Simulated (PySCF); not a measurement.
# C₂H₂N₂V (+2): ligand-field states, part 2 of 2

PySCF 2.14.0. Atoms count from 0.

## 5. Ligand-field states: state-averaged CASSCF (bond angle at 150°)

What the job is given:

```
{"job": {"kind": "lf", "basis": {"metal": "x2c-TZVPall", "ligand": "x2c-SVPall"}, "nevpt": true, "reuse": true}, "charge": 2, "metal": "V", "open_shell": "d3"}
V      0.000000     0.000000     0.000000
N      0.509874     0.000000     1.902874
C      0.807515     0.000000     3.013689
H      1.087040     0.000000     4.056888
N      0.509874     0.000000    -1.902874
C      0.807515     0.000000    -3.013689
H      1.087040     0.000000    -4.056888
```

Method: state-averaged CASSCF of the metal d shell, SC-NEVPT2 on the averaged canonical orbitals, state-interaction spin-orbit coupling.

The program printed:

```text
basis functions 114, electrons 49, active (3e, 5o)
start from the orbitals of the previous structure
stage 1: DIIS on the effective Fock matrix, level shift 0.30
cycle   1  E = -1131.2765079847  dE = -1.131e+03  max|g| = 1.629e+00
cycle   2  E = -1133.0455909457  dE = -1.769e+00  max|g| = 6.300e-01
cycle   3  E = -1133.2196249599  dE = -1.740e-01  max|g| = 1.828e-01
cycle   4  E = -1133.2428640170  dE = -2.324e-02  max|g| = 6.554e-02
cycle   5  E = -1133.2463380369  dE = -3.474e-03  max|g| = 2.768e-02
cycle   6  E = -1133.2469382248  dE = -6.002e-04  max|g| = 1.271e-02
cycle   7  E = -1133.2471213393  dE = -1.831e-04  max|g| = 7.426e-03
cycle   8  E = -1133.2471713008  dE = -4.996e-05  max|g| = 3.841e-03
cycle   9  E = -1133.2471828824  dE = -1.158e-05  max|g| = 2.020e-03
cycle  10  E = -1133.2471856434  dE = -2.761e-06  max|g| = 1.046e-03
cycle  11  E = -1133.2471864752  dE = -8.317e-07  max|g| = 4.737e-04
cycle  12  E = -1133.2471866756  dE = -2.004e-07  max|g| = 1.967e-04
cycle  13  E = -1133.2471867240  dE = -4.845e-08  max|g| = 1.042e-04
cycle  14  E = -1133.2471867392  dE = -1.515e-08  max|g| = 7.508e-05
cycle  15  E = -1133.2471867451  dE = -5.968e-09  max|g| = 4.759e-05
cycle  16  E = -1133.2471867477  dE = -2.558e-09  max|g| = 3.709e-05
cycle  17  E = -1133.2471867488  dE = -1.079e-09  max|g| = 2.257e-05
cycle  18  E = -1133.2471867492  dE = -4.068e-10  max|g| = 1.323e-05
cycle  19  E = -1133.2471867493  dE = -1.226e-10  max|g| = 7.282e-06
converged average energy = -1133.2471867493

 mult deg   label        CASSCF/cm-1   NEVPT2/cm-1
   4   1   4B1                 0.0           0.0
   4   1   4A1               623.5         939.8
   4   1   4B2               637.8         952.5
   4   1   4A2              1568.0        1591.8
   4   1   4B2              2819.6        2384.2
   4   1   4B1              4676.3        4102.1
   4   1   4A2              4759.7        4221.2
   4   1   4B1             14058.8       11692.9
   4   1   4A2             14459.1       12123.5
   2   1   2A2             14102.3       12757.7
   2   1   2B1             14104.6       12764.4
   2   1   2A1             14765.0       13038.7
   2   1   2B2             14812.0       13106.6
   2   1   2A1             14881.5       13336.7
   2   1   2A2             15218.0       13336.8
   2   1   2B2             14900.0       13361.2
   2   1   2B1             15364.2       13695.6
   2   1   2A1             15798.0       13997.2
   2   1   2B1             15835.7       14710.9
   2   1   2A2             15842.2       14711.3
   2   1   2B1             17160.2       14767.9
   2   1   2A2             17431.5       15193.7
   2   1   2B2             18889.1       16552.9
   4   1   4B2             20382.3       17046.9
   2   1   2B2             19455.1       17426.7
   2   1   2A1             19193.9       17452.2
   2   1   2A1             20848.8       18198.6
   2   1   2A1             21939.5       18344.8
   2   1   2B2             21233.0       18503.6
   2   1   2B1             20767.1       18661.9
   2   1   2A2             20981.5       18991.2
   2   1   2B2             22193.1       19914.6
   2   1   2B1             22270.0       19950.9
   2   1   2A2             24185.0       20359.1
   2   1   2A2             22581.6       20412.6
   2   1   2B1             24444.9       20766.5
   2   1   2B2             24294.6       20944.3
   2   1   2A1             24316.8       20978.6
   2   1   2B1             32899.1       28280.4
   2   1   2A2             32902.4       28287.7
   2   1   2A1             34215.2       29348.2
   2   1   2B2             34282.3       29442.3
   2   1   2B1             34465.9       29548.1
   2   1   2B2             34782.2       29875.1
   2   1   2A2             34851.2       29994.0
   2   1   2A1             48362.5       40293.7
   2   1   2B2             48469.5       40434.4
   2   1   2A2             52799.5       44136.7
   2   1   2B1             53959.2       45380.0
   2   1   2A1             55096.6       46564.4

spin-orbit levels / cm-1
      0.00  x2  4B1 0.97
     23.56  x2  4B1 0.99
    815.22  x2  4A1 0.49 4B2 0.47
    929.45  x2  4B2 0.49 4A1 0.47
   1028.26  x2  4A1 0.50 4B2 0.46
   1149.18  x2  4B2 0.51 4A1 0.49
   1622.31  x2  4A2 0.91 4B2 0.05 4B2 0.04
   1646.68  x2  4A2 0.97
   2439.85  x2  4B2 0.99
   2469.79  x2  4B2 0.95 4A2 0.05
   3957.06  x2  4B1 0.62 4A2 0.38
   4108.33  x2  4B1 0.80 4A2 0.20
   4307.08  x2  4A2 0.80 4B1 0.20
   4449.07  x2  4A2 0.62 4B1 0.38
  11711.47  x2  4B1 0.96 4A2 0.04
  11722.26  x2  4B1 0.99
  12153.93  x2  4A2 0.99
  12177.50  x2  4A2 0.96 4B1 0.04
  12714.71  x2  2A2 0.48 2B1 0.42 2A1 0.05
  12824.16  x2  2B1 0.52 2A2 0.46
  12980.90  x2  2A1 0.59 2B2 0.39
  13293.90  x2  2B2 0.51 2A1 0.31 2A2 0.06
  13301.78  x2  2A2 0.57 2A1 0.17 2B2 0.15
  13342.42  x2  2A1 0.57 2B2 0.39
  13475.62  x2  2B2 0.41 2A2 0.35 2A1 0.21
  13733.12  x2  2B1 0.84 2A1 0.10 2A1 0.03
  14071.56  x2  2A1 0.88 2B1 0.10
  14717.41  x2  2A2 0.48 2B1 0.48
  14766.23  x2  2B1 0.85 2A2 0.11
  14808.13  x2  2B1 0.50 2A2 0.48
```

Run time: 6.7 s. Hardware: 1 thread of Arm Neoverse N1, shared host; peak memory 0.29 GiB.

In short:

```csv
quantity,value
spin-orbit constant ζ,162 cm⁻¹
```

Powder susceptibility:

```csv
T (K),χT (cm³ K/mol),μ(eff)
2,0.829,2.58
20,1.257,3.17
100,1.508,3.47
300,1.749,3.74
```

## 6. Ligand-field states: state-averaged CASSCF (bond angle at 135°)

What the job is given:

```
{"job": {"kind": "lf", "basis": {"metal": "x2c-TZVPall", "ligand": "x2c-SVPall"}, "nevpt": true, "reuse": true}, "charge": 2, "metal": "V", "open_shell": "d3"}
V      0.000000     0.000000     0.000000
N      0.753886     0.000000     1.820043
C      1.193972     0.000000     2.882504
H      1.607270     0.000000     3.880294
N      0.753886     0.000000    -1.820043
C      1.193972     0.000000    -2.882504
H      1.607270     0.000000    -3.880294
```

With the program's defaults for keys left out, this is: state-averaged CASSCF of the metal d shell, SC-NEVPT2 on the averaged canonical orbitals, state-interaction spin-orbit coupling.

The program printed:

```text
basis functions 114, electrons 49, active (3e, 5o)
start from the orbitals of the previous structure
stage 1: DIIS on the effective Fock matrix, level shift 0.30
cycle   1  E = -1129.9856542692  dE = -1.130e+03  max|g| = 1.991e+00
cycle   2  E = -1132.9011466625  dE = -2.915e+00  max|g| = 6.909e-01
cycle   3  E = -1133.1956946151  dE = -2.945e-01  max|g| = 2.892e-01
cycle   4  E = -1133.2357266930  dE = -4.003e-02  max|g| = 8.701e-02
cycle   5  E = -1133.2430591442  dE = -7.332e-03  max|g| = 3.343e-02
cycle   6  E = -1133.2443858224  dE = -1.327e-03  max|g| = 1.987e-02
cycle   7  E = -1133.2447640054  dE = -3.782e-04  max|g| = 1.144e-02
cycle   8  E = -1133.2448830455  dE = -1.190e-04  max|g| = 6.426e-03
cycle   9  E = -1133.2449165189  dE = -3.347e-05  max|g| = 3.256e-03
cycle  10  E = -1133.2449252170  dE = -8.698e-06  max|g| = 1.593e-03
cycle  11  E = -1133.2449275369  dE = -2.320e-06  max|g| = 7.401e-04
cycle  12  E = -1133.2449283920  dE = -8.551e-07  max|g| = 4.862e-04
cycle  13  E = -1133.2449286980  dE = -3.060e-07  max|g| = 2.989e-04
cycle  14  E = -1133.2449288218  dE = -1.238e-07  max|g| = 1.943e-04
cycle  15  E = -1133.2449288750  dE = -5.322e-08  max|g| = 1.113e-04
cycle  16  E = -1133.2449288957  dE = -2.064e-08  max|g| = 6.080e-05
cycle  17  E = -1133.2449289016  dE = -5.882e-09  max|g| = 3.279e-05
cycle  18  E = -1133.2449289033  dE = -1.758e-09  max|g| = 2.505e-05
cycle  19  E = -1133.2449289040  dE = -6.773e-10  max|g| = 1.886e-05
cycle  20  E = -1133.2449289042  dE = -2.019e-10  max|g| = 1.271e-05
cycle  21  E = -1133.2449289043  dE = -7.867e-11  max|g| = 9.144e-06
converged average energy = -1133.2449289043

 mult deg   label        CASSCF/cm-1   NEVPT2/cm-1
   4   1   4B1                 0.0           0.0
   4   1   4B2              2443.5        2164.6
   4   1   4A2              2441.8        2343.4
   4   1   4A1              2812.0        3217.3
   4   1   4B2              2911.3        3268.1
   4   1   4B1              4997.1        4576.7
   4   1   4A2              5752.2        5582.9
   4   1   4B1             14775.6       12583.6
   2   1   2A2             14387.7       12976.5
   2   1   2B1             14392.1       12991.6
   2   1   2A1             15197.0       13344.1
   4   1   4A2             15764.2       13608.1
   2   1   2B2             15575.8       13772.2
   2   1   2A2             15828.5       13830.1
   2   1   2B1             16021.5       14207.8
   2   1   2A1             16235.0       14667.0
   2   1   2B2             16316.0       14763.4
   2   1   2A1             16652.7       14914.8
   2   1   2A2             17607.1       16249.7
   2   1   2B1             17717.3       16556.6
   2   1   2A2             18670.1       16681.0
   2   1   2B2             18769.9       16791.6
   2   1   2B1             19011.1       16800.3
   2   1   2A1             19300.0       17666.6
   4   1   4B2             21207.0       18167.1
   2   1   2B2             20486.7       18189.2
   2   1   2A1             21639.3       18388.8
   2   1   2B1             20882.5       19007.9
   2   1   2B2             22335.3       19969.0
   2   1   2A2             21851.9       20165.6
   2   1   2A1             23607.0       20284.6
   2   1   2B2             23651.6       20587.2
   2   1   2B1             23565.0       21349.8
   2   1   2A2             23895.8       21709.1
   2   1   2A2             25000.3       21739.2
   2   1   2B1             25034.2       21802.8
   2   1   2A1             24730.4       22603.7
   2   1   2B2             24662.7       22728.1
   2   1   2B1             33814.7       29355.8
   2   1   2A2             33811.7       29363.7
   2   1   2A1             34891.8       30143.2
   2   1   2B2             35169.5       30522.9
   2   1   2B1             35490.1       30839.0
   2   1   2B2             35764.1       31082.7
   2   1   2A2             36268.2       31696.8
   2   1   2A1             49403.9       41420.0
   2   1   2B2             49871.1       42026.5
   2   1   2A2             53013.0       44573.8
   2   1   2B1             55091.2       46737.2
   2   1   2A1             56690.6       48537.2

spin-orbit levels / cm-1
      0.00  x2  4B1 0.99
     14.57  x2  4B1 1.00
   2119.77  x2  4B2 0.75 4A2 0.24
   2191.65  x2  4B2 0.94 4A2 0.05
   2369.52  x2  4A2 0.94 4B2 0.05
   2393.84  x2  4A2 0.71 4B2 0.25 4B2 0.03
   3114.12  x2  4A1 0.58 4B2 0.40
   3213.61  x2  4A1 0.80 4B2 0.18
   3341.46  x2  4B2 0.76 4A1 0.21
   3430.66  x2  4B2 0.60 4A1 0.40
   4569.54  x2  4B1 0.96 4A2 0.04
   4608.23  x2  4B1 0.99
   5620.60  x2  4A2 0.99
   5649.71  x2  4A2 0.96 4B1 0.04
  12594.32  x2  4B1 0.99
  12598.70  x2  4B1 0.99
  12952.35  x2  2A2 0.59 2B1 0.37
  13026.85  x2  2B1 0.61 2A2 0.38
  13352.25  x2  2A1 0.91 2B2 0.06
  13612.36  x2  4A2 0.97
  13634.83  x2  4A2 0.98
  13812.59  x2  2B2 0.48 2A2 0.45
  13855.13  x2  2A2 0.51 2B2 0.43
  14235.33  x2  2B1 0.92
  14703.52  x2  2A1 0.85 2B2 0.12
  14805.89  x2  2B2 0.86 2A1 0.11
  14944.50  x2  2A1 0.97
  16251.99  x2  2A2 0.92 2B1 0.05
  16582.95  x2  2B1 0.66 2A2 0.21 2B2 0.05
  16642.94  x2  2A2 0.50 2B1 0.26 2B1 0.22
```

Run time: 6.9 s. Hardware: 1 thread of Arm Neoverse N1, shared host; peak memory 0.29 GiB.

From this job:

```csv
quantity,value
spin-orbit constant ζ,162 cm⁻¹
```

Powder susceptibility:

```csv
T (K),χT (cm³ K/mol),μ(eff)
2,0.964,2.78
20,1.518,3.48
100,1.659,3.64
300,1.800,3.79
```

## 7. Ligand-field states: state-averaged CASSCF (bond angle at 120°)

What the job is given:

```
{"job": {"kind": "lf", "basis": {"metal": "x2c-TZVPall", "ligand": "x2c-SVPall"}, "nevpt": true, "reuse": true}, "charge": 2, "metal": "V", "open_shell": "d3"}
V      0.000000     0.000000     0.000000
N      0.985000     0.000000     1.706070
C      1.560000     0.000000     2.701999
H      2.100000     0.000000     3.637307
N      0.985000     0.000000    -1.706070
C      1.560000     0.000000    -2.701999
H      2.100000     0.000000    -3.637307
```

Method: state-averaged CASSCF of the metal d shell, SC-NEVPT2 on the averaged canonical orbitals, state-interaction spin-orbit coupling.

The program printed:

```text
basis functions 114, electrons 49, active (3e, 5o)
start from the orbitals of the previous structure
stage 1: DIIS on the effective Fock matrix, level shift 0.30
cycle   1  E = -1130.0611309387  dE = -1.130e+03  max|g| = 1.939e+00
cycle   2  E = -1132.9006629635  dE = -2.840e+00  max|g| = 7.376e-01
cycle   3  E = -1133.1921706612  dE = -2.915e-01  max|g| = 2.899e-01
cycle   4  E = -1133.2323484347  dE = -4.018e-02  max|g| = 8.264e-02
cycle   5  E = -1133.2399150109  dE = -7.567e-03  max|g| = 3.823e-02
cycle   6  E = -1133.2412001460  dE = -1.285e-03  max|g| = 1.960e-02
cycle   7  E = -1133.2415869543  dE = -3.868e-04  max|g| = 1.110e-02
cycle   8  E = -1133.2417020558  dE = -1.151e-04  max|g| = 6.318e-03
cycle   9  E = -1133.2417363116  dE = -3.426e-05  max|g| = 3.205e-03
cycle  10  E = -1133.2417459353  dE = -9.624e-06  max|g| = 1.531e-03
cycle  11  E = -1133.2417484177  dE = -2.482e-06  max|g| = 7.597e-04
cycle  12  E = -1133.2417494316  dE = -1.014e-06  max|g| = 4.891e-04
cycle  13  E = -1133.2417498232  dE = -3.916e-07  max|g| = 3.222e-04
cycle  14  E = -1133.2417499753  dE = -1.520e-07  max|g| = 1.993e-04
cycle  15  E = -1133.2417500349  dE = -5.963e-08  max|g| = 1.174e-04
cycle  16  E = -1133.2417500581  dE = -2.323e-08  max|g| = 5.959e-05
cycle  17  E = -1133.2417500651  dE = -6.972e-09  max|g| = 3.950e-05
cycle  18  E = -1133.2417500674  dE = -2.307e-09  max|g| = 3.129e-05
cycle  19  E = -1133.2417500682  dE = -7.833e-10  max|g| = 1.514e-05
cycle  20  E = -1133.2417500684  dE = -2.281e-10  max|g| = 9.978e-06
converged average energy = -1133.2417500684

 mult deg   label        CASSCF/cm-1   NEVPT2/cm-1
   4   1   4B1                 0.0           0.0
   4   1   4B2              2173.8        1969.6
   4   1   4A2              2538.0        2371.0
   4   1   4B1              5454.9        5154.5
   4   1   4A1              5267.1        5778.8
   4   1   4B2              5504.6        5986.3
   4   1   4A2              7540.8        7722.8
   2   1   2B1             14825.0       13334.4
   2   1   2A2             14838.0       13335.7
   2   1   2A1             15274.7       13406.3
   4   1   4B1             15771.8       13815.6
   2   1   2B2             15886.6       14060.8
   2   1   2A2             16246.4       14262.2
   2   1   2B1             16373.5       14519.5
   2   1   2A1             16919.7       15140.8
   2   1   2B2             17373.8       15664.9
   4   1   4A2             17658.3       15674.8
   2   1   2A1             17387.7       15699.4
   2   1   2A2             18427.6       16464.3
   2   1   2B2             18766.2       16824.6
   2   1   2A1             19767.5       17800.7
   2   1   2B1             19314.1       17968.1
   2   1   2A2             20175.9       18527.7
   2   1   2B1             20878.2       18557.9
   2   1   2B2             21466.7       18937.0
   4   1   4B2             22043.1       19369.0
   2   1   2A1             22626.0       19988.0
   2   1   2B1             22053.4       20539.8
   2   1   2A1             23628.3       20953.3
   2   1   2B2             23457.3       21064.5
   2   1   2A2             23554.4       22034.2
   2   1   2B2             23789.3       22069.7
   2   1   2A2             24683.3       22429.4
   2   1   2B1             25026.7       22734.4
   2   1   2B1             25987.8       23643.4
   2   1   2A2             27301.9       24891.0
   2   1   2B2             27956.9       26012.3
   2   1   2A1             28362.2       26276.0
   2   1   2A2             35035.0       30786.0
   2   1   2B1             35102.2       30849.9
   2   1   2A1             35550.7       30898.7
   2   1   2B2             36211.1       31779.9
   2   1   2B1             36653.5       32308.3
   2   1   2B2             36981.4       32542.7
   2   1   2A2             37729.8       33375.3
   2   1   2A1             50697.2       42871.5
   2   1   2B2             51811.2       44257.7
   2   1   2A2             53782.8       45742.7
   2   1   2B1             56464.8       48334.2
   2   1   2A1             58937.4       51290.2

spin-orbit levels / cm-1
      0.00  x2  4B1 0.99
     12.25  x2  4B1 1.00
   1953.64  x2  4B2 0.92 4A2 0.08
   1998.97  x2  4B2 0.98
   2395.90  x2  4A2 0.98
   2421.36  x2  4A2 0.92 4B2 0.08
   5158.64  x2  4B1 0.98
   5166.00  x2  4B1 0.99
   5706.88  x2  4A1 0.77 4B2 0.22
   5784.39  x2  4A1 0.94 4B2 0.05
   6037.34  x2  4B2 0.94 4A1 0.05
   6104.57  x2  4B2 0.77 4A1 0.22
   7754.71  x2  4A2 1.00
   7761.15  x2  4A2 0.99
  13288.11  x2  2A2 0.52 2B1 0.30 2A1 0.17
  13358.19  x2  2B1 0.66 2A2 0.20 2A1 0.11
  13455.44  x2  2A1 0.71 2A2 0.27
  13824.37  x2  4B1 0.99
  13827.61  x2  4B1 0.99
  14105.53  x2  2B2 0.95
  14277.11  x2  2A2 0.97
  14524.65  x2  2B1 0.96
  15186.33  x2  2A1 0.97
  15658.65  x2  2B2 0.51 4A2 0.31 2A1 0.17
  15694.02  x2  4A2 0.94 2A1 0.05
  15708.20  x2  4A2 0.70 2B2 0.22 2A1 0.07
  15740.84  x2  2A1 0.70 2B2 0.26 4A2 0.03
  16494.43  x2  2A2 0.98
  16856.83  x2  2B2 0.98
  17818.93  x2  2A1 0.95 2B1 0.04
```

Run time: 6.8 s. Hardware: 1 thread of Arm Neoverse N1, shared host; peak memory 0.29 GiB.

From this job:

```csv
quantity,value
spin-orbit constant ζ,164 cm⁻¹
```

Powder susceptibility:

```csv
T (K),χT (cm³ K/mol),μ(eff)
2,1.010,2.84
20,1.560,3.53
100,1.676,3.66
300,1.806,3.80
```

## 8. The runs side by side

From the NEVPT2 states (cm⁻¹; the spread is that of the fitted one-electron ligand-field levels):

```csv
step,setting,ground state,next state,orbital spread,Racah B,ζ,"μ(eff), 300 K"
2,as given,4Deltag,4Pig at 1121,6982,694,161,3.66
3,bond angle at 170,4A1,4B2 at 0,6880,694,161,3.65
4,bond angle at 160,4A1,4B2 at 3,6573,696,161,3.62
5,bond angle at 150,4B1,4A1 at 940,6093,701,162,3.74
6,bond angle at 135,4B1,4B2 at 2165,5359,714,162,3.79
7,bond angle at 120,4B1,4B2 at 1970,7252,730,164,3.80
```

## 9. Outcome

The summary covers parts 1 to 2.

```
                                                         quantity       value
            spin-orbit constant ζ (step 2, state-averaged CASSCF)    161 cm⁻¹
ground multiplicity, μ(eff) at 300 K (step 2, 2 donors at 1.97 Å)  4, 3.66 μB
ground multiplicity, μ(eff) at 300 K (step 3, 2 donors at 1.97 Å)  4, 3.65 μB
ground multiplicity, μ(eff) at 300 K (step 4, 2 donors at 1.97 Å)  4, 3.62 μB
ground multiplicity, μ(eff) at 300 K (step 5, 2 donors at 1.97 Å)  4, 3.74 μB
ground multiplicity, μ(eff) at 300 K (step 6, 2 donors at 1.97 Å)  4, 3.79 μB
ground multiplicity, μ(eff) at 300 K (step 7, 2 donors at 1.97 Å)  4, 3.80 μB
```

In step 2, χT goes from 0.14 at 2 K to 1.67 cm³ K/mol at 300 K, as higher levels fill or mix in. The spread of the ligand-field levels runs from 5359 cm⁻¹ (bond angle at 135) to 7252 cm⁻¹ (bond angle at 120); μ(eff) at 300 K: 3.62 to 3.80 μB.
